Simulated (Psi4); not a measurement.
# BBrF2 (SMILES FB(F)Br) at BLYP/aug-cc-pVDZ

What is the energy change on altering one bond length of BBrF2 at BLYP/aug-cc-pVDZ? Input form: a Python script.

The results are computed with Psi4 1.11.

1 further run of the same task is left out (set aside as unsound or not needed). Runs told in other sessions of the task aren't counted.

## 1. The molecule

BBrF2 has 4 atoms, charge 0, and is taken as a singlet. As SMILES, `FB(F)Br`. Geometry: relaxed at PBE0-D4/def2-TZVP.

Bond lengths: F1–B2 1.309 Å, B2–F3 1.309 Å, B2–Br4 1.903 Å. Angles: F1–B2–F3 119.2°, F1–B2–Br4 120.4°, F3–B2–Br4 120.4°.

## 2. Energy and gradient at BLYP/aug-cc-pVDZ

Input file bbrf2.xyz:

```xyz
4
BBrF2
F     -0.215650    -1.366490    -0.109870
B     -0.127940    -0.063330    -0.022770
F     -1.212420     0.659630    -0.144250
Br     1.556010     0.770190     0.276890
```

Input file calc.py:

```python
import psi4

psi4.set_memory('2200 MB')
psi4.set_num_threads(1)
psi4.core.set_output_file('psi4.out', False)

with open('bbrf2.xyz') as f:
    atoms = ''.join(f.readlines()[2:])
mol = psi4.geometry('0 1\n' + atoms + 'symmetry c1\nno_reorient\nno_com')

options = {'basis': 'aug-cc-pVDZ', 'reference': 'rks', 'puream': True, 'e_convergence': 1e-09, 'd_convergence': 1e-08, 'scf_type': 'pk', 'dft_radial_points': 99, 'dft_spherical_points': 590}
psi4.set_options(options)

E, wfn = psi4.gradient('blyp', return_wfn=True)
print('gradient / Eh bohr^-1')
print(E.np.round(6))
print(f'energy = {wfn.energy():.10f} Eh')
for k, v in sorted(psi4.core.scalar_variables().items()):
    print(f'{k:45s} {v:18.10f}')
```

The run is started by

```console
python calc.py
```

psi4.out:

```text
[...]
  Running in c1 symmetry.
[...]
  Nuclear repulsion =  222.994940053662958
[...]
  Multiplicity = 1
[...]
  Nalpha       = 29
  Nbeta        = 29
[...]
    Number of basis functions: 105
[...]
   @RKS iter   1: -2798.60110471151393   -1.35521e+00   8.20618e-03 DIIS/ADIIS
[...]
   @RKS iter  12: -2798.84204114791419   -1.81899e-12   6.81414e-10 DIIS
[...]
    Orbital Energies [Eh]
    ---------------------
    Doubly Occupied:
       1A   -481.181289     2A    -61.881075     3A    -55.806841
       4A    -55.804642     5A    -55.803950     6A    -24.359195
       7A    -24.359156     8A     -8.437936     9A     -6.704687
      10A     -6.317429    11A     -6.309548    12A     -6.307281
      13A     -2.520946    14A     -2.519041    15A     -2.517403
      16A     -2.511499    17A     -2.511399    18A     -1.167707
      19A     -1.140789    20A     -0.741794    21A     -0.541638
      22A     -0.505275    23A     -0.462491    24A     -0.461160
      25A     -0.405121    26A     -0.389202    27A     -0.358225
      28A     -0.291421    29A     -0.277666
[...]
  @RKS Final Energy: -2798.84204114791419
   => Energetics <=
    Nuclear Repulsion Energy =            222.9949400536629582
    One-Electron Energy =               -4336.4173858221802220
    Two-Electron Energy =                1430.8929213424273712
    DFT Exchange-Correlation Energy =    -116.3125167218234424
    Empirical Dispersion Energy =           0.0000000000000000
    VV10 Nonlocal Energy =                  0.0000000000000000
    Total Energy =                      -2798.8420411479141876
[...]
 Multipole Moments:
 ------------------------------------------------------------------------------------
     Multipole            Electronic (a.u.)      Nuclear  (a.u.)        Total (a.u.)
 ------------------------------------------------------------------------------------
 L = 1.  Multiply by 2.5417464519 to convert [e a0] to [Debye]
 Dipole X            :        -77.3397248           77.4183377            0.0786129
 Dipole Y            :        -38.2814597           38.3203577            0.0388980
 Dipole Z            :        -13.7625349           13.7765192            0.0139843
 Magnitude           :                                                    0.0888178
[...]
  -Total Gradient:
     Atom            X                  Y                   Z
    ------   -----------------  -----------------  -----------------
       1        0.001823917451     0.030324075600     0.001994592116
       2       -0.015869816146    -0.007861154213    -0.002825023580
       3        0.025098018232    -0.016992304117     0.002796925755
       4       -0.011035282960    -0.005462283704    -0.001963505352
[...]
```

The script printed:

```text
gradient / Eh bohr^-1
[[ 0.001824  0.030324  0.001995]
 [-0.01587  -0.007861 -0.002825]
 [ 0.025098 -0.016992  0.002797]
 [-0.011035 -0.005462 -0.001964]]
energy = -2798.8420411479 Eh
CURRENT ENERGY                                  -2798.8420411479
CURRENT REFERENCE ENERGY                        -2798.8420411479
DD SOLVATION ENERGY                                 0.0000000000
DFT FUNCTIONAL TOTAL ENERGY                     -2798.8420411479
DFT TOTAL ENERGY                                -2798.8420411479
DFT VV10 ENERGY                                     0.0000000000
DFT XC ENERGY                                    -116.3125167218
GRID ELECTRONS ALPHA                               29.0000000091
GRID ELECTRONS BETA                                29.0000000091
GRID ELECTRONS TOTAL                               58.0000000182
NUCLEAR REPULSION ENERGY                          222.9949400537
ONE-ELECTRON ENERGY                             -4336.4173858222
PCM POLARIZATION ENERGY                             0.0000000000
PE ENERGY                                           0.0000000000
SCF ITERATION ENERGY                            -2798.8420411479
SCF ITERATIONS                                     12.0000000000
SCF TOTAL ENERGY                                -2798.8420411479
TWO-ELECTRON ENERGY                              1430.8929213424
XC GRID RADIAL POINTS                              99.0000000000
XC GRID SPHERICAL POINTS                          590.0000000000
XC GRID TOTAL POINTS                           227744.0000000000
```

Run time: 70 s. Hardware: 1 thread of AMD EPYC 7R43 (Zen 3), shared host; peak memory 1.3 GiB.

## 3. The distorted shape: a single-point energy at BLYP/aug-cc-pVDZ

Input file bbrf2.xyz:

```xyz
4
BBrF2
F     -1.562769    -2.033286    -0.349591
B     -1.475059    -0.730126    -0.262491
F     -2.559539    -0.007166    -0.383971
Br     1.556010     0.770190     0.276890
```

Input file run.py:

```python
import psi4

psi4.set_memory('2200 MB')
psi4.set_num_threads(1)
psi4.set_output_file('output.dat', False)

with open('bbrf2.xyz') as f:
    atoms = ''.join(f.readlines()[2:])
m = psi4.geometry('0 1\n' + atoms + 'symmetry c1\nno_reorient\nno_com')

options = {'basis': 'aug-cc-pVDZ', 'reference': 'rks', 'puream': True, 'e_convergence': 1e-09, 'd_convergence': 1e-08, 'scf_type': 'pk', 'dft_radial_points': 99, 'dft_spherical_points': 590}
psi4.set_options(options)

e_tot, wfn = psi4.energy('blyp', return_wfn=True)
psi4.oeprop(wfn, 'DIPOLE', 'MULLIKEN_CHARGES', 'LOWDIN_CHARGES')
print('E =', round(e_tot, 9))
```

The run is started by

```console
python run.py
```

output.dat:

```text
[...]
  Running in c1 symmetry.
[...]
  Nuclear repulsion =  161.028557552821695
[...]
  Multiplicity = 1
[...]
  Nalpha       = 29
  Nbeta        = 29
[...]
    Number of basis functions: 105
[...]
   @RKS iter   1: -2798.29740374939229   -1.43437e+00   8.90770e-03 DIIS/ADIIS
[...]
   @RKS iter  16: -2798.71286222169510   -1.22782e-11   2.06768e-09 DIIS
[...]
    Orbital Energies [Eh]
    ---------------------
    Doubly Occupied:
       1A   -481.148851     2A    -61.846901     3A    -55.774231
       4A    -55.769770     5A    -55.769729     6A    -24.422385
       7A    -24.422359     8A     -8.401153     9A     -6.779268
      10A     -6.284499    11A     -6.269843    12A     -6.269715
      13A     -2.486136    14A     -2.482646    15A     -2.482552
      16A     -2.471863    17A     -2.471862    18A     -1.223132
      19A     -1.196608    20A     -0.663077    21A     -0.595394
      22A     -0.557813    23A     -0.510325    24A     -0.502317
      25A     -0.457869    26A     -0.439970    27A     -0.273364
      28A     -0.234455    29A     -0.233986
[...]
  @RKS Final Energy: -2798.71286222169510
   => Energetics <=
    Nuclear Repulsion Energy =            161.0285575528216953
    One-Electron Energy =               -4212.6573862255336280
    Two-Electron Energy =                1369.0368602142746113
    DFT Exchange-Correlation Energy =    -116.1208937632583940
    Empirical Dispersion Energy =           0.0000000000000000
    VV10 Nonlocal Energy =                  0.0000000000000000
    Total Energy =                      -2798.7128622216951044
[...]
 Multipole Moments:
 ------------------------------------------------------------------------------------
     Multipole            Electronic (a.u.)      Nuclear  (a.u.)        Total (a.u.)
 ------------------------------------------------------------------------------------
 L = 1.  Multiply by 2.5417464519 to convert [e a0] to [Debye]
 Dipole X            :        -20.1600620           18.8675604           -1.2925016
 Dipole Y            :         -9.9787100            9.3389358           -0.6397742
 Dipole Z            :         -3.5873619            3.3573574           -0.2300045
 Magnitude           :                                                    1.4604018
[...]
  Mulliken Charges: (a.u.)
   Center  Symbol    Alpha    Beta     Spin     Total
       1     F     4.58853  4.58853  0.00000 -0.17705
       2     B     2.18713  2.18713  0.00000  0.62574
       3     F     4.58853  4.58853  0.00000 -0.17706
       4    BR    17.63581 17.63581  0.00000 -0.27162
   Total alpha = 29.00000, Total beta = 29.00000, Total charge =  0.00000
  Lowdin Charges: (a.u.)
   Center  Symbol    Alpha    Beta     Spin     Total
       1     F     4.46196  4.46196  0.00000  0.07608
       2     B     2.48517  2.48517  0.00000  0.02966
[...]
```

On the terminal:

```text
E = -2798.712862222
```

Run time: 22 s. Hardware: 1 thread of AMD EPYC 7R43 (Zen 3), shared host; peak memory 1.2 GiB.

## 4. What came out

At BLYP/aug-cc-pVDZ:

```
                                                          quantity           value
                                         first shape: total energy  -2798.84204 Eh
                                        first shape: dipole moment          0.23 D
                                          first shape: HOMO energy        -7.56 eV
                                          first shape: LUMO energy        -1.42 eV
                                        first shape: HOMO–LUMO gap         6.13 eV
                             first shape: largest force on an atom      1.566 eV/Å
                                     distorted shape: total energy  -2798.71286 Eh
                                    distorted shape: dipole moment          3.71 D
                                      distorted shape: HOMO energy        -6.37 eV
                                      distorted shape: LUMO energy        -5.90 eV
                                    distorted shape: HOMO–LUMO gap         0.46 eV
energy change with the B2–Br4 bond stretched from 1.903 to 3.425 Å        3.515 eV
```

In words: With the B2–Br4 bond stretched from 1.903 to 3.425 Å the energy rises by 3.52 eV (81 kcal/mol). The first shape isn't relaxed at this level, so the change isn't measured from a minimum. A restricted reference can't describe the breaking bond well at this length. The largest force (first shape) is 1.57 eV/Å: the shape isn't a stationary point for this species at this level.
